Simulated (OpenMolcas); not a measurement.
# F, step by step

Aim: a series of 9 runs (ROHF/def2-SVP, CASSCF(7,4)/def2-SVP, CASPT2(7,4)/def2-SVP, CASPT2[IPEA 0](7,4)/def2-SVP, SC-NEVPT2(7,4)/def2-SVP, PC-NEVPT2(7,4)/def2-SVP, MC-PDFT[tPBE](7,4)/def2-SVP, MC-PDFT[ftPBE](7,4)/def2-SVP, and more) of F. 

The results are computed with OpenMolcas 26.06.

106 further runs of the same task are left out: 106 set aside as unsound or not needed.

## 1. A single-point energy at ROHF/def2-SVP (run 1)

Contents of step1.input:

```
&GATEWAY
BasLib = $CurrDir
Coord
1
angstrom
F        0.000000       0.000000       0.000000
Basis = def2-SVP
Group = NoSym
&SEWARD
&SCF
UHF
Spin = 2
PrOrbitals = 1 1
&RASSCF
FileOrb = $Project.UnaOrb
Spin = 2
Nactel = 1 0 0
Inactive = 4
Ras2 = 1
OutOrbitals = Canonical
OrbListing = Nothing
```

The basis set def2-SVP is read from a file made from the Basis Set Exchange's data (not shown).

On the command line:

```console
$ export MOLCAS_MEM=1860
$ pymolcas step1.input > step1.log
```

What it wrote:

```text
--- Start Module: gateway ---
[...]
--- Stop Module: gateway /rc=_RC_ALL_IS_WELL_ ---
[...]
      Basis functions           14
[...]
--- Start Module: scf ---
[...]
       Convergence after   9 Iterations
[...]
::    Total SCF energy                                -99.2840512006
[...]
      Total spin, S                                     0.5012059072
[...]
--- Stop Module: scf /rc=_RC_ALL_IS_WELL_ ---
--- Start Module: rasscf ---
[...]
      Number of active orbitals                  1
[...]
      Spin quantum number                      0.5
[...]
      Active orbitals                            1
[...]
      Number of CSFs                             1
[...]
      Number of root(s) required                 1
[...]
      Convergence after  5 iterations
[...]
      printout of CI-coefficients larger than  0.05 for root  1
      energy=     -99.280473
      conf/sym  1     Coeff  Weight
             1  u   1.00000 1.00000
      Natural orbitals and occupation numbers for root  1
      sym 1:   1.000000
      ************************************************************************************************************************
      *                                                    Final results                                                     *
[...]
::    RASSCF root number  1 Total energy:    -99.28047308
[...]
      Total electronic charge=    9.000000
      Total            charge=   -0.000000
[...]
      Dipole Moment (debye):
      Origin of the operator (angstrom)=    0.0000    0.0000    0.0000
                   X=  2.6250E-17               Y=  3.7852E-16               Z= -1.5499E-16           Total=  4.0987E-16
      Quadrupole Moment (debye*angstrom):
[...]
--- Stop Module: rasscf /rc=_RC_ALL_IS_WELL_ ---
[...]
```

Run time: 2.1 s. Hardware: 1 thread of Intel Xeon Platinum 8375C at 2.90GHz (Ice Lake), shared host; peak memory 0.37 GiB.

## 2. The F atom: a single-point energy at CASSCF(7,4)/def2-SVP (run 2)

Contents of step2.inp:

```
* F CASSCF
&GATEWAY
BasLib=$CurrDir
Coord
1
angstrom
F        0.000000       0.000000       0.000000
Basis=def2-SVP
Group=NoSym
&SEWARD
&RASSCF
FileOrb=$CurrDir/step1.RasOrb
Spin=2
Nactel=7 0 0
Inactive=1
Ras2=4
OrbListing=Nothing
OrbAppear=Compact
```

The basis set def2-SVP is read from a file made from the Basis Set Exchange's data (not shown).

Run the same way, it converges to -99.28047 Eh (log not shown).

Runs 3 to 6 aren't shown in full; the table further down has their settings and results.

## 3. The F atom: the energy at MC-PDFT[tPBE](7,4)/def2-SVP (run 7)

Contents of step7.inp:

```
&GATEWAY
 BASLIB=$CurrDir
 COORD
 1
 angstrom
 F        0.000000       0.000000       0.000000
 BASIS=def2-SVP
 GROUP=NoSym

&SEWARD

&RASSCF
 FILEORB=$CurrDir/step2.RasOrb
 SPIN=2
 NACTEL=7 0 0
 INACTIVE=1
 RAS2=4
 ORBLISTING=Nothing
 ORBAPPEAR=Compact

&MCPDFT
 KSDFT=T:PBE
```

The basis set def2-SVP is read from a file made from the Basis Set Exchange's data (not shown).

On the command line:

```console
$ export MOLCAS_MEM=1860
$ pymolcas step7.inp > step7.log
```

What it wrote:

```text
--- Start Module: gateway ---
[...]
--- Stop Module: gateway /rc=_RC_ALL_IS_WELL_ ---
[...]
      Basis functions           14
[...]
--- Start Module: rasscf ---
[...]
      Number of active orbitals                  4
[...]
      Spin quantum number                      0.5
[...]
      Active orbitals                            4
[...]
      Number of CSFs                             4
[...]
      Number of root(s) required                 1
[...]
 ###    WARNING: Problems in orbital optimization.                           ###
 ###############################################################################
  Warning: In symmetry  1, orbital p=   2 has diagonal density matrix element D(p,p) close to two. (2 - D(p,p))=  0.000000E+00
[...]
 ###    WARNING: Problems in orbital optimization.                           ###
 ###############################################################################
  Warning: In symmetry  1, orbital p=   2 has diagonal density matrix element D(p,p) close to two. (2 - D(p,p))=  4.440892E-16
[...]
 ###    WARNING: Problems in orbital optimization.                           ###
 ###############################################################################
  Warning: In symmetry  1, orbital p=   2 has diagonal density matrix element D(p,p) close to two. (2 - D(p,p))=  0.000000E+00
[...]
      Convergence after  4 iterations
[...]
      printout of CI-coefficients larger than  0.05 for root  1
      energy=     -99.280473
      conf/sym  1111     Coeff  Weight
             1  222u   1.00000 1.00000
      Natural orbitals and occupation numbers for root  1
      sym 1:   2.000000   2.000000   2.000000   1.000000
      ************************************************************************************************************************
      *                                                    Final results                                                     *
[...]
::    RASSCF root number  1 Total energy:    -99.28047308
[...]
      Total electronic charge=    9.000000
      Total            charge=   -0.000000
[...]
      Dipole Moment (debye):
      Origin of the operator (angstrom)=    0.0000    0.0000    0.0000
                   X=  2.6250E-17               Y=  3.7852E-16               Z= -1.5499E-16           Total=  4.0987E-16
      Quadrupole Moment (debye*angstrom):
[...]
--- Stop Module: rasscf /rc=_RC_ALL_IS_WELL_ ---
--- Start Module: mcpdft ---
[...]
::    MCPDFT root number  1 Total energy:    -99.53035599
--- Stop Module: mcpdft /rc=_RC_ALL_IS_WELL_ ---
[...]
```

It took 1.8 s on 1 thread of Intel Xeon Platinum 8375C at 2.90GHz (Ice Lake), shared host; peak memory 0.37 GiB.

Run 8 isn't shown in full; the table further down has it.

## 4. The F atom: a single-point energy at MRCI(7,4)/def2-SVP (run 9)

Contents of step9.inp:

```
&GATEWAY
 BasLib=$CurrDir
 Coord
 1
 angstrom
 F        0.000000       0.000000       0.000000
 Basis=def2-SVP
 Group=NoSym

&SEWARD

&RASSCF
 FileOrb=$CurrDir/step2.RasOrb
 Spin=2
 Nactel=7 0 0
 Inactive=1
 Ras2=4
 OrbListing=Nothing
 OrbAppear=Compact

&MOTRA
 LumOrb
 Frozen=1

&GUGA
 Electrons=7
 Spin=2
 Inactive=0
 Active=4
 CIAll=1

&MRCI
 SDCI
```

The basis set def2-SVP is read from a file made from the Basis Set Exchange's data (not shown).

Run the same way, it converges to -99.43073 Eh (log not shown).

## 5. All runs side by side

```csv
run,level,active rule,inactive,energy (Eh),dipole moment (D) of the reference,wall time
1,ROHF/def2-SVP,–,–,-99.280473,0.00,2.1 s
2,"CASSCF(7,4)/def2-SVP",full valence,1,-99.280473,0.00,1.6 s
3,"CASPT2(7,4)/def2-SVP",full valence,1,-99.424959,0.00,1.7 s
4,"CASPT2[IPEA 0](7,4)/def2-SVP",full valence,1,-99.426855,0.00,1.7 s
5,"SC-NEVPT2(7,4)/def2-SVP",full valence,1,-99.406070,0.00,1.7 s
6,"PC-NEVPT2(7,4)/def2-SVP",full valence,1,-99.406346,0.00,1.7 s
7,"MC-PDFT[tPBE](7,4)/def2-SVP",full valence,1,-99.530356,0.00,1.8 s
8,"MC-PDFT[ftPBE](7,4)/def2-SVP",full valence,1,-99.561189,0.00,1.8 s
9,"MRCI(7,4)/def2-SVP",full valence,1,-99.430731,0.00,1.8 s
```

## 6. Summary of results

| quantity | value |
| --- | --- |
| F atom, run 9: total energy | -99.43073 Eh |
| F atom, run 9: dipole moment (CASSCF density) | 0.00 D |

What this shows: Below the ROHF energy at the same shape and in the same basis (def2-SVP): CASSCF(7,4) +0.0 mEh; CASPT2(7,4) -144.5 mEh; CASPT2[IPEA 0](7,4) -146.4 mEh; SC-NEVPT2(7,4) -125.6 mEh; PC-NEVPT2(7,4) -125.9 mEh; MRCI(7,4) -150.3 mEh. Active-space methods hold only the correlation inside their space unless a perturbation or CI step follows. All runs together took 16 s, the longest 2.1 s.
